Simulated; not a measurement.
**ZrS (rocksalt): exact exchange against the cheap answer**

Aim: see how the gap and pressure of ZrS (rocksalt) move with the amount and range of exact exchange, and what each run costs.

Computed with an electronic-structure code (DFT at several levels, plane waves, PAW, unless a step's input says otherwise).

## (1) The starting structure

Symmetry: Fm-3m, No. 225, cubic system. The conventional cell has a = 5.250 Å, b = 5.250 Å, c = 5.250 Å, α = 90.00°, β = 90.00°, γ = 90.00°. Zr (site symmetry m-3m) is surrounded by 6 S at 2.63 Å. Around S (site symmetry m-3m) lie 6 Zr at 2.63 Å.

Structure file:

```
Zr S
1.0
     0.00000    2.62500    2.62500
     2.62500    0.00000    2.62500
     2.62500    2.62500    0.00000
Zr S
1 1
Direct
  0.50000 0.50000 0.50000
  0.00000 0.00000 0.00000
```

At PBE, an earlier run found -1.78 GPa for this cell of 18.088 Å³/atom (8×8×8 mesh), a metal on this mesh.

All runs below keep this geometry.

Levels to run, all on a 6×6×6 mesh: PBE; HSE06 form (screening 0.15 Å⁻¹); PBE0 form (fraction 0.3); PBE0 form (fraction 0.2). Hardware: 4 threads of Arm Neoverse V1, shared host.

## (2) PBE

input.yaml reads:

```yaml
crystal:
  lattice:
    - [0.0, 2.6250004535, 2.6250004535]
    - [2.6250004535, 0.0, 2.6250004535]
    - [2.6250004535, 2.6250004535, 0.0]
  atoms:
    - { symbol: Zr, position: [0.5, 0.5, 0.5] }
    - { symbol: S, position: [0.0, 0.0, 0.0] }
basis:
  ecutwfc: 420
  ecutrho_ratio: 4
kpoints:
  mp_grid: { grid: [6, 6, 6] }
hamiltonian:
  xc: pbe
scf:
  occupations: { method: gaussian, width: 0.05 }
output:
  forces: true
  stress: true
  eigenvalues: true
  populations: true
  write_density: true
  write_potential: true
  elf: true
  volumetric_format: npy
```

The run is started by

```
dft run input.yaml --threads 4 --pin off --max-ram 8192MiB --backend cpu --events-out ev --progress --plain --runs-dir out
```

What it wrote:

```text
Warning: RAYON_NUM_THREADS=4 ignored (pool sized by the plan → 4); use --threads N
Engine: dft, aarch64-unknown-linux-gnu
Pseudopotentials: kind: paw
Pseudopotential: Zr, paw, valence charge 12, recommended cutoff 420 eV (normal), Zr.paw
Pseudopotential: S, paw, valence charge 6, recommended cutoff 420 eV (normal), S.paw
Functional definition: PBE
  parameter kappa = 0.804
  parameter beta = 0.06672455060314922
  exchange = pbe_x(kappa = kappa, mu = beta*pi^2/3)
  correlation = pbe_c(beta = beta)
Crystal: 2 atoms, lattice volume = 36.176 Å³
Basis set: ecut = 420 eV, 725 PW (Γ), exchange–correlation on 50×50×50 points (8 copies of the dense FFT grid, shifted against one another)
Bands: 13, of which v1, the nominal top of the filled ones, is band 9 counted from 1 (8 counted from 0)
Symmetry: 48 space group operations
Space group: Fm-3m (ITA 225), of the structure as read, at distance tolerance 3.3e-5 Å
k-points: 16 of 216
Non-local potential: Zr, projectors of the file, l = 0: 3, l = 1: 2, l = 2: 2, l = 3: 2
Non-local potential: S, projectors of the file, l = 0: 2, l = 1: 2, l = 2: 2
PAW form: soft (Blöchl's): semilocal exchange-correlation on the pseudo side does not see the compensation charge
PAW one-centre angular grid: Zr, 590 points (default); XC on 64 Gauss nodes
PAW one-centre angular grid: S, 110 points (default); XC on 64 Gauss nodes
Initial density: superposition of atomic densities (neutral atoms: chi_scale 0, normalization atom), corrected by the library's trained network
Initial wavefunctions: pseudopotential atomic-orbital guess
Functional: x = pbe(κ = 0.804, μ = 0.2195149727645171), c = pbe(β = 0.06672455060314922)
SCF iter   1: F=—  HF=-5088.640651 eV  |F-HF|=—  |Δ(HF+E_count)|=         —  Δρ=2.95e-3  dr2=2.84e-3  ethr=1.77e-3  ⟨swp⟩=5.4  Hψ=2616  notcnv=0
automatic band count: the SCF goes on with 17 bands, as 13 were too few: the levels above may hold too much charge
preconditioner: auto → Kerker (q_TF=auto, 2.429 Å⁻¹)  [metal: Δε(μ)=0.046 eV  Ē_g=11.492 eV  σ=0.050 eV  W_gap=0.41  n_scr=14 (ndim 8)  ℏωp=19.5 eV  f_vac=0.000  D(μ)=3.98/eV (n_scr^D=58)]
SCF iter   2: F=—  HF=-5088.637934 eV  |F-HF|=—  |Δ(HF+E_count)|=   2.72e-3  Δρ=1.65e-3  dr2=9.68e-4  ethr=1.58e-5  ⟨swp⟩=1.6  Hψ=426  notcnv=0  defer=8
SCF iter   3: F=—  HF=-5088.637873 eV  |F-HF|=—  |Δ(HF+E_count)|=   6.09e-5  Δρ=4.27e-4  dr2=4.91e-5  ethr=5.38e-6  ⟨swp⟩=2.9  Hψ=382  notcnv=0  defer=8
SCF iter   4: F=—  HF=-5088.637849 eV  |F-HF|=—  |Δ(HF+E_count)|=   2.42e-5  Δρ=1.44e-4  dr2=5.75e-6  ethr=2.73e-7  ⟨swp⟩=1.0  Hψ=235  notcnv=0  defer=8
SCF iter   5: F=—  HF=-5088.637850 eV  |F-HF|=—  |Δ(HF+E_count)|=   1.35e-6  Δρ=2.69e-5  dr2=1.89e-7  ethr=3.19e-8  ⟨swp⟩=2.0  Hψ=372  notcnv=0  defer=8
SCF iter   6: F=-5088.637850 eV  HF=-5088.637850 eV  |F-HF|=3.09e-10  |Δ(HF+E_count)|=   1.20e-7  Δρ=4.96e-6  dr2=6.82e-9  ethr=5.56e-10  ⟨swp⟩=10.5  Hψ=1522  notcnv=0
SCF 1 converged in 6 iterations: F = -5088.637850 eV  dr2 = 6.82e-9
SCF converged after 6 iterations
Free energy (F): -5088.637850 eV
Harris-Foulkes:  -5088.637850 eV  (|F-HF|=3.09e-10)
Internal energy: -5088.632650 eV  (E = F + TS)
E sigma→0 (E₀):  -5088.635250 eV
Entropy (-TS):   -0.005200 eV (-2.600 meV/atom)
Fermi energy:    14.709748 eV
--- Per-component energies (eV) ---
  E_band       = -72.779659
  E_kinetic    = 444.308643
  E_local      = -698.628651  (includes V_loc(G=0)·N_el)
  E_nonlocal   = 107.700237
  E_hartree    = 220.210484
  E_xc         = -260.869007
  E_vxc        = -281.351430  (∫ρ·V_xc dr)
  E_paw        = -3554.375149  (= ΣΔE_a)
  E_vpaw       = -85.227753  (= ΣTr[D̂ρ^β])
  E_aug_tail   = 0.000026  (compensation charges beyond the density's cutoff)
  E_ewald      = -1346.979234
  E_smearing   = -0.005200  (= −TS)
  E_closure    = 0.000000  (closes the sum)
  Σ components = -5088.637850   (vs F -5088.637850, Δ=0.00e0)
--- Forces (eV/Å), atoms counted from 1 ---
  atom   1  Zr     0.00000000     0.00000000     0.00000000
  atom   2  S     -0.00000000    -0.00000000    -0.00000000
  max |Σ_I F_I| component: 2.75e-29 eV/Å
--- Stress (GPa, compression-positive) ---
       -1.323412      -0.000000       0.000000
       -0.000000      -1.323412       0.000000
       -0.000000       0.000000      -1.323412
  P = ⅓ Tr σ = -1.3234 GPa (-13.234 kbar)
--- Band table (eV; the first three rows and the last of 16) ---
  k-point 0: bands = ["-35.4289", "-13.3929", "-13.3929", "-13.3929", "-1.2471", "11.0651", "11.0651", "11.0651", "13.2537", "13.2537", "13.2537", "13.9211", "13.9211", "16.4682", "21.8057", "26.6863", "26.6863"]
  k-point 1: bands = ["-35.4225", "-13.4813", "-13.4005", "-13.4005", "-0.9135", "9.5014", "10.0866", "10.0866", "13.7583", "13.7843", "13.7843", "15.4345", "15.4345", "17.8292", "22.6569", "25.2813", "25.3802"]
  k-point 2: bands = ["-35.4097", "-13.6516", "-13.4155", "-13.4155", "-0.1595", "7.4779", "9.0210", "9.0210", "14.6704", "15.0504", "15.0504", "18.0921", "18.0921", "18.6136", "22.4956", "22.4956", "22.9173"]
  k-point 15: bands = ["-35.3951", "-13.6200", "-13.5397", "-13.5113", "-0.1836", "8.4700", "8.8326", "9.0732", "13.2023", "15.9142", "16.0944", "16.9426", "17.1335", "20.0899", "22.2777", "23.6620", "25.1360"]
--- Löwdin populations: 2 sites ---
  site symbol       q [e]
     0     Zr     11.6970
     1      S      6.1549
  spilling = 0.008228 (of n_electrons = 18.000000)
```

It took 0.5 s on 4 threads of Arm Neoverse V1, shared host; peak memory 0.3 GiB.

Read off: volume 18.088 Å³/atom, pressure -1.32 GPa, metallic.

The maps below are laid out on this run's own conventional cell (a, b, c = 5.250, 5.250, 5.250 Å).

Density in a lattice plane of the grid's cell (edges 5.25 and 5.25 Å, at 0.000 of the third edge), which holds Zr and S.

Values in e/Å³, 12 rows by 12 columns:
```
 0.98  1.10  0.61  0.28  0.70  2.92  3.90  2.91  0.70  0.28  0.61  1.10
 0.79  0.61  0.31  0.17  0.24  0.70  1.13  0.70  0.24  0.17  0.31  0.61
 0.36  0.28  0.17  0.13  0.17  0.28  0.36  0.28  0.17  0.13  0.17  0.28
 1.13  0.70  0.24  0.17  0.31  0.61  0.79  0.61  0.31  0.17  0.24  0.70
 3.90  2.92  0.70  0.28  0.61  1.10  0.98  1.10  0.61  0.28  0.70  2.91
 2.73  3.90  1.13  0.36  0.79  0.98 -0.03  0.98  0.79  0.36  1.13  3.90
 3.90  2.91  0.70  0.28  0.61  1.10  0.98  1.10  0.61  0.28  0.70  2.92
 1.13  0.70  0.24  0.17  0.31  0.61  0.79  0.61  0.31  0.17  0.24  0.70
 0.36  0.28  0.17  0.13  0.17  0.28  0.36  0.28  0.17  0.13  0.17  0.28
 0.79  0.61  0.31  0.17  0.24  0.70  1.13  0.70  0.24  0.17  0.31  0.61
 0.98  1.10  0.61  0.28  0.70  2.91  3.90  2.92  0.70  0.28  0.61  1.10
-0.03  0.98  0.79  0.36  1.13  3.90  2.73  3.90  1.13  0.36  0.79  0.98
```
Columns run along the first of these edges and rows up along the second, over one cell in 12 and 12 even steps from the bottom left corner. Atoms in the plane (fractional): Zr at (0.00, 0.50), Zr at (0.50, 0.00), S at (0.00, 0.00), S at (0.50, 0.50).

ELF in the same plane.

Ten even steps from ' ' (0.02) to '@' (0.83):
```
..--##@@@@##--::++%%@@**--**@@%%++::--##@@@@##--
##%%@@@@@@**::..--##@@@@%%@@@@##--..::**@@@@@@%%
@@@@@@@@##++::....--**######**--....::++##@@@@@@
%%%%##**++--::........::::::........::--++**##%%
------::::::::::::::----------::::::::::::::----
::::........::--++**##%%%%%%##**++--::........::
####**--....::++##@@@@@@@@@@@@@@##++::....--**##
%%@@@@##--..::**@@@@@@%%##%%@@@@@@**::..--##@@@@
--**@@%%++::--##@@@@##--..--##@@@@##--::++%%@@**
  ::%%%%++::--##@@@@++      ++@@@@##--::++%%%%::
--**@@%%++::--##@@@@##--..--##@@@@##--::++%%@@**
%%@@@@##--..::**@@@@@@%%##%%@@@@@@**::..--##@@@@
####**--....::++##@@@@@@@@@@@@@@##++::....--**##
::::........::--++**##%%%%%%##**++--::........::
------::::::::::::::----------::::::::::::::----
%%%%##**++--::........::::::........::--++**##%%
@@@@@@@@##++::....--**######**--....::++##@@@@@@
##%%@@@@@@**::..--##@@@@%%@@@@##--..::**@@@@@@%%
..--##@@@@##--::++%%@@**--**@@%%++::--##@@@@##--
    ++@@@@##--::++%%%%::  ::%%%%++::--##@@@@++  
```
Columns run along the first of these edges and rows up along the second, over one cell in 24 and 20 even steps from the bottom left corner. Atoms in the plane (fractional): Zr at (0.00, 0.50), Zr at (0.50, 0.00), S at (0.00, 0.00), S at (0.50, 0.50).

Both are smooth fields of the valence electrons: close to the nuclei they are not physical.

Outside the cores ELF peaks at 0.84 in the shell around S, 0.8 Å from S.

(Continued in part 2 of 4.)
